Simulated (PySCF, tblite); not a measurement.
# C4H6NSeSi radical: geometry, infrared bands and EPR parameters

Aim: predict the infrared bands and EPR parameters of C4H6NSeSi radical (`[SiH3]Cc1[c]c[se]n1`).

Computed with tblite 0.8.0 and PySCF 2.14.0, with density-fitted response routines of our own, on a single molecule in the gas phase. Atoms are numbered from 0 throughout.

**1. The starting structure**

13 atoms, charge 0, multiplicity 2; geometry from: force field or distance geometry start.

Bonds of the start (Å): Si0–C1 1.88, C1–C2 1.53, C2–C3 1.33, C3–C4 1.34, C4–Se5 1.85, Se5–N6 1.91, N6–C2 1.33, Si0–H7 1.48, Si0–H8 1.46, Si0–H9 1.49, C1–H10 1.09, C1–H11 1.11, C4–H12 1.08.

**2. Relaxing the molecule with GFN2-xTB**

The job: settings as JSON, then the geometry in Å.

```
{"job": {"kind": "relax", "xc": "GFN2-xTB", "basis": "xTB"}, "charge": 0, "multiplicity": 2}
Si    -1.845300     0.488300     0.674000
C     -1.006300    -0.305500    -0.803500
C      0.467900    -0.427400    -0.407500
C      1.310300     0.602500    -0.455700
C      2.584400     0.409100    -0.077700
Se     2.812100    -1.364800     0.401400
N      0.960700    -1.596400    -0.005200
H     -2.884300    -0.426800     1.200300
H     -2.385100     1.813100     0.363300
H     -0.848300     0.622400     1.771600
H     -1.073100     0.334200    -1.689500
H     -1.450000    -1.317500    -0.921900
H      3.352600     1.169200    -0.067400
```

On the command line:

```bash
$ OMP_NUM_THREADS=1 python probes_run.py task.json out
```

One launch serves the whole session: the jobs run in the order shown.

Standard output:

```text
step      E/eV     max force
  0    -525.64035    4.392
  1    -525.88665    1.197
  2    -525.93689    0.683
  3    -525.97909    0.414
  4    -525.98872    0.307
  5    -526.00101    0.236
  6    -526.00476    0.214
  7    -526.00933    0.170
  8    -526.01218    0.203
  9    -526.01542    0.164
 10    -526.01763    0.126
 11    -526.01933    0.109
 12    -526.02076    0.117
 13    -526.02213    0.120
 14    -526.02311    0.074
 15    -526.02372    0.064
 16    -526.02423    0.059
 17    -526.02482    0.084
 18    -526.02540    0.075
 19    -526.02581    0.041
 20    -526.02607    0.040
 21    -526.02634    0.047
 22    -526.02670    0.063
 23    -526.02712    0.067
 24    -526.02753    0.062
 25    -526.02789    0.057
 26    -526.02825    0.045
 27    -526.02860    0.055
 28    -526.02893    0.073
 29    -526.02926    0.071
 30    -526.02961    0.053
 31    -526.03003    0.060
 32    -526.03046    0.057
 33    -526.03082    0.063
 34    -526.03109    0.044
 35    -526.03126    0.034
 36    -526.03137    0.025
 37    -526.03147    0.031
 38    -526.03157    0.030
 39    -526.03165    0.025
 40    -526.03172    0.020
 41    -526.03176    0.017
 42    -526.03180    0.019
 43    -526.03185    0.018
 44    -526.03189    0.016
 45    -526.03193    0.017
 46    -526.03197    0.020
 47    -526.03203    0.021
 48    -526.03208    0.021
 49    -526.03212    0.011
 50    -526.03213    0.014
 51    -526.03215    0.015
 52    -526.03218    0.022
 53    -526.03224    0.032
 54    -526.03234    0.033
 55    -526.03245    0.027
 56    -526.03255    0.028
 57    -526.03268    0.034
 58    -526.03289    0.046
 59    -526.03333    0.072
 60    -526.03435    0.134
 61    -526.03566    0.213
 62    -526.03836    0.152
 63    -526.04104    0.266
 64    -526.04442    0.179
 65    -526.04708    0.155
 66    -526.04952    0.193
 67    -526.05258    0.144
 68    -526.05542    0.185
 69    -526.05776    0.118
 70    -526.05951    0.101
 71    -526.06210    0.114
 72    -526.06429    0.101
 73    -526.06683    0.126
 74    -526.06823    0.101
 75    -526.06950    0.092
 76    -526.07078    0.115
 77    -526.07160    0.083
 78    -526.07243    0.077
 79    -526.07331    0.079
 80    -526.07400    0.064
 81    -526.07449    0.064
 82    -526.07503    0.055
 83    -526.07545    0.077
 84    -526.07586    0.059
 85    -526.07617    0.044
 86    -526.07643    0.043
 87    -526.07673    0.051
 88    -526.07696    0.052
 89    -526.07715    0.050
 90    -526.07730    0.033
 91    -526.07740    0.022
 92    -526.07745    0.020
 93    -526.07747    0.012
 94    -526.07750    0.012
 95    -526.07754    0.015
 96    -526.07758    0.028
 97    -526.07762    0.028
 98    -526.07769    0.026
 99    -526.07783    0.028
100    -526.07800    0.029
101    -526.07814    0.022
102    -526.07821    0.023
103    -526.07828    0.023
104    -526.07838    0.031
105    -526.07861    0.044
106    -526.07903    0.057
107    -526.07950    0.052
108    -526.07977    0.056
109    -526.07982    0.055
110    -526.08011    0.034
111    -526.08025    0.041
112    -526.08056    0.039
113    -526.08091    0.038
114    -526.08107    0.041
115    -526.08123    0.046
116    -526.08140    0.046
117    -526.08166    0.042
118    -526.08188    0.042
119    -526.08198    0.035
120    -526.08204    0.022
121    -526.08207    0.011
122    -526.08208    0.005
```

Step by step: (not every step is listed)

```tsv
step	energy from step 0 (eV)	largest force (eV/Å)
0	0.0000	4.3917
1	-0.2463	1.1969
2	-0.2965	0.6831
3	-0.3387	0.4142
4	-0.3484	0.3069
5	-0.3607	0.2362
6	-0.3644	0.2143
7	-0.3690	0.1698
8	-0.3718	0.2032
18	-0.3850	0.0745
28	-0.3886	0.0731
38	-0.3912	0.0301
48	-0.3917	0.0212
58	-0.3925	0.0463
68	-0.4151	0.1848
78	-0.4321	0.0769
88	-0.4366	0.0520
98	-0.4373	0.0262
108	-0.4394	0.0564
117	-0.4413	0.0416
118	-0.4415	0.0415
119	-0.4416	0.0354
120	-0.4417	0.0225
121	-0.4417	0.0115
122	-0.4417	0.0054
```

Close pairs (by a distance rule), those that changed most:

```tsv
bond	before (Å)	after (Å)	change (Å)
Se5–N6	1.910	1.806	-0.104
C2–C3	1.331	1.413	+0.081
C1–C2	1.531	1.474	-0.057
C4–Se5	1.852	1.902	+0.050
Si0–C1	1.875	1.917	+0.041
Si0–H9	1.489	1.461	-0.028
C2–N6	1.331	1.305	-0.026
C1–H11	1.111	1.089	-0.023
```

The next job starts from the end point, and lists it.

**3. Harmonic vibrations with GFN2-xTB**

The job: settings as JSON, then the geometry in Å.

```
{"job": {"kind": "ir", "xc": "GFN2-xTB", "basis": "xTB"}, "charge": 0, "multiplicity": 2}
Si    -1.887872     0.452356     0.776273
C     -0.976609    -0.483452    -0.626309
C      0.478114    -0.445479    -0.390644
C      1.292931     0.688261    -0.606847
C      2.581965     0.598462    -0.311816
Se     2.872021    -1.158158     0.356237
N      1.112953    -1.475067     0.098620
H     -3.319821     0.387095     0.481953
H     -1.433285     1.843732     0.783661
H     -1.588049    -0.188701     2.054266
H     -1.203565    -0.012199    -1.582543
H     -1.309182    -1.519649    -0.659715
H      3.376012     1.313286    -0.390863
```

Standard output:

```text
mode    cm-1     km/mol
  1      39.5      0.25
  2      88.0      0.96
  3     106.3      0.09
  4     244.8      9.55
  5     285.7      6.10
  6     369.2      1.63
  7     391.3      4.16
  8     489.9      1.80
  9     507.8     32.59
 10     536.3     41.06
 11     586.7     10.77
 12     657.0     20.62
 13     697.6      3.58
 14     725.9      4.66
 15     744.4     12.94
 16     764.4     86.07
 17     778.6    336.73
 18     784.1    351.48
 19     803.9    129.63
 20     920.1     20.47
 21    1043.8     28.16
 22    1083.6     26.94
 23    1187.3    119.35
 24    1308.8     92.71
 25    1420.4      7.49
 26    1448.6      3.06
 27    1529.1    116.48
 28    2269.8    275.68
 29    2272.0    320.64
 30    2295.7    237.49
 31    2985.7     21.07
 32    3010.1     15.56
 33    3149.4      3.69
```

Which atoms move in the most intense modes:

```tsv
cm⁻¹	km/mol	atoms
779	336.7	H9 41 %, H8 38 %, Si0 10 %
784	351.5	H8 37 %, H7 28 %, H9 28 %
804	129.6	C1 25 %, H10 23 %, H11 21 %
1187	119.3	H11 41 %, H10 28 %, C1 28 %
1529	116.5	C3 43 %, C4 25 %, C2 19 %
2270	275.7	H8 95 %
2272	320.6	H7 96 %
2296	237.5	H9 97 %
```

**4. g tensor and hyperfine couplings: B3LYP/def2-TZVP-core+pcH-1**

The job, as its differences from that of step 3:

```diff
@@ -1,2 +1,2 @@
-{"job": {"kind": "ir", "xc": "GFN2-xTB", "basis": "xTB"}, "charge": 0, "multiplicity": 2}
+{"job": {"kind": "epr", "basis": "pcH-1"}, "charge": 0, "multiplicity": 2}
 Si    -1.887872     0.452356     0.776273
```

Level: UKS B3LYP, def2-TZVP-core on Se, pcH-1 on C H N Si, non-relativistic, mean-field spin-orbit, GIAO.

Standard output:

```text
UKS, coarse grid
  cycle   1  E = -2901.71396465  |g| = 1.50e+00
  cycle   2  E = -2901.60052478  |g| = 8.60e-01
  cycle   3  E = -2901.56357120  |g| = 7.30e-01
  cycle   4  E = -2901.77978337  |g| = 2.12e-01
  cycle   5  E = -2901.80018829  |g| = 6.25e-02
  cycle   6  E = -2901.80149856  |g| = 3.73e-02
  cycle   7  E = -2901.80226255  |g| = 1.36e-02
  cycle   8  E = -2901.80234456  |g| = 3.00e-03
  cycle   9  E = -2901.80235467  |g| = 1.75e-03
  cycle  10  E = -2901.80235930  |g| = 6.41e-04
UKS, final grid
  cycle   1  E = -2901.80233510  |g| = 5.62e-04
  cycle   2  E = -2901.80233498  |g| = 1.05e-03
  cycle   3  E = -2901.80233552  |g| = 2.68e-04
  cycle   4  E = -2901.80233560  |g| = 1.64e-04
  cycle   5  E = -2901.80233569  |g| = 7.42e-05
  cycle   6  E = -2901.80233570  |g| = 3.18e-05
  cycle   7  E = -2901.80233570  |g| = 1.84e-05
E = -2901.80233570 Eh   <S^2> = 0.7580 (exact 0.7500)
g shifts (ppm)      1          2          3
  rmc          -178       -178       -178
  gc             44         44         12
  oz_so      -26593     -10212       3558
  total      -26728     -10341       3397
hyperfine (MHz)  atom isotope    a_iso     a_fc   dipolar eigenvalues
    0  29Si       0.56       0.59     -0.76      0.18      0.59
    1   13C      -0.97      -0.98     -1.12     -0.89      2.01
    2   13C      41.08      40.80     -9.41     -3.93     13.35
    3   13C     363.99     366.52    -74.23    -58.40    132.64
    4   13C      49.80      49.94    -13.60     -2.59     16.19
    5  77Se      32.87      31.89    -72.50    -70.72    143.21
    6   14N      -1.40      -1.22     -3.98     -2.36      6.34
    7    1H       0.08       0.08     -0.74     -0.64      1.38
    8    1H       2.47       2.47     -2.42     -2.09      4.50
    9    1H       0.38       0.39     -1.12     -0.88      2.00
   10    1H      -0.68      -0.66     -3.55     -2.95      6.50
   11    1H      -0.15      -0.16     -1.83     -1.26      3.08
   12    1H      33.42      33.52     -5.08     -4.22      9.30
```

Wall time 3 min (1 thread of Arm Neoverse V2, shared host); peak memory 1.3 GiB.

Principal g values 1.97559, 1.99198, 2.00572; g(iso) = 1.99110, against 2.00232 for a free electron.

Mean a(iso) over the nuclei that a row names, and the largest dipolar term of the row (other rows stand at the frozen geometry):

```tsv
nuclei	isotope	a(iso) (MHz)	a(iso) (G, at g = 2.0023)	largest dipolar term (MHz)
C3	13C	364.0	129.9	132.6
C4	13C	49.8	17.8	16.2
C2	13C	41.1	14.7	13.3
H12	1H	33.4	11.9	9.3
Se5	77Se	32.9	11.7	143.2
N6	14N	-1.4	-0.5	6.3
H7, H8, H9	1H	1.0	0.3	4.5
C1	13C	-1.0	-0.3	2.0
Si0	29Si	0.6	0.2	-0.8
H10, H11	1H	-0.4	-0.1	6.5
```

Mulliken spin populations:

Si0 0.00; C1 0.00; C2 -0.02; C3 0.93; C4 -0.11; Se5 0.13; N6 0.07; H7 0.00; H8 0.00; H9 0.00; H10 0.00; H11 0.00; H12 0.01

In first order the couplings over 0.8 MHz of 1H, 14N give 24 distinct lines over 14.0 G, if the averaged nuclei exchange fast; the same motion can average rows kept apart here too.

Orbitals, density, ELF and potential are computed afterwards from the orbital file.

ELF in a plane through or near 7 of the atoms.

Values, 10 rows by 14 columns:
```
0.00 0.00 0.00 0.00 0.00 0.00 0.00 0.00 0.00 0.00 0.00 0.00 0.00 0.00
0.00 0.00 0.00 0.00 0.00 0.00 0.00 0.00 0.01 0.00 0.00 0.00 0.00 0.00
0.00 0.00 0.07 0.29 0.04 0.14 0.15 0.05 0.96 0.58 0.00 0.00 0.00 0.00
0.00 0.01 0.50 0.75 0.27 0.38 0.52 0.37 1.00 0.72 0.01 0.02 0.00 0.00
0.00 0.01 0.22 0.53 0.26 0.16 0.18 0.87 0.31 0.43 0.35 0.95 0.33 0.00
0.00 0.00 0.08 0.62 0.30 0.44 0.89 0.26 0.83 0.12 0.99 1.00 0.92 0.00
0.00 0.01 0.91 1.00 0.50 0.79 0.77 0.02 0.78 0.52 0.72 0.98 0.59 0.00
0.00 0.00 0.72 0.93 0.17 0.21 0.23 0.15 1.00 1.00 0.21 0.03 0.00 0.00
0.00 0.00 0.00 0.01 0.01 0.00 0.00 0.11 0.96 0.94 0.09 0.00 0.00 0.00
0.00 0.00 0.00 0.00 0.00 0.00 0.00 0.00 0.00 0.00 0.00 0.00 0.00 0.00
```
The map spans 12.0 Å across and 9.0 Å up, centred on the molecule. Atoms in the plane (x, y in Å): C1 (0.9, 0.7), C2 (-0.5, 0.5), C4 (-2.6, -0.6), H7 (3.4, -0.3), H8 (1.5, -1.9), H11 (1.2, 1.7), H12 (-3.4, -1.3).

On the surface of density 0.002 e/bohr³ the electrostatic potential runs from -1.41 V near N6 to 1.38 V near H12.

The spin density lies nearest to C3 70 %; Se5 11 %; C4 7 % (beta excess); N6 6 %.

**5. Outcome**

```
                                                                  quantity                 value
                                 strongest single infrared mode (GFN2-xTB)  784 cm⁻¹, 351 km/mol
                                              zero-point energy (GFN2-xTB)         50.8 kcal/mol
                                                            g(iso) (B3LYP)               1.99110
                                                                      ⟨S²⟩    0.758 (exact 0.75)
                                        largest a(iso) (averaged by class)  13C on C3, 364.0 MHz
potential on the surface of density 0.002 e/bohr³, 1st and 99th percentile    -1.41 V and 1.38 V
```

**Reading.** The optimisation took 122 steps and gained 0.442 eV; among the close pairs (by a distance rule), Se5–N6 changed most, from 1.910 to 1.806 Å. No mode is imaginary among the 33: a minimum at this level. The strongest single mode, at 784 cm⁻¹, has its largest shares on H8, H7 and H9 (the list is cut at 3 atoms). GFN2-xTB is a fitted tight-binding method: band positions and strengths are rough. Its intensities can rank the bands wrongly. C3 carries the largest spin population, 0.93 e. The isotropic g lies 11.2 ppt below the free-electron value. The hyperfine terms hold no scalar relativity, which the heavier nuclei need. The conformer search found further structures of the same energy, which may be mirror or relabelled copies of this one.
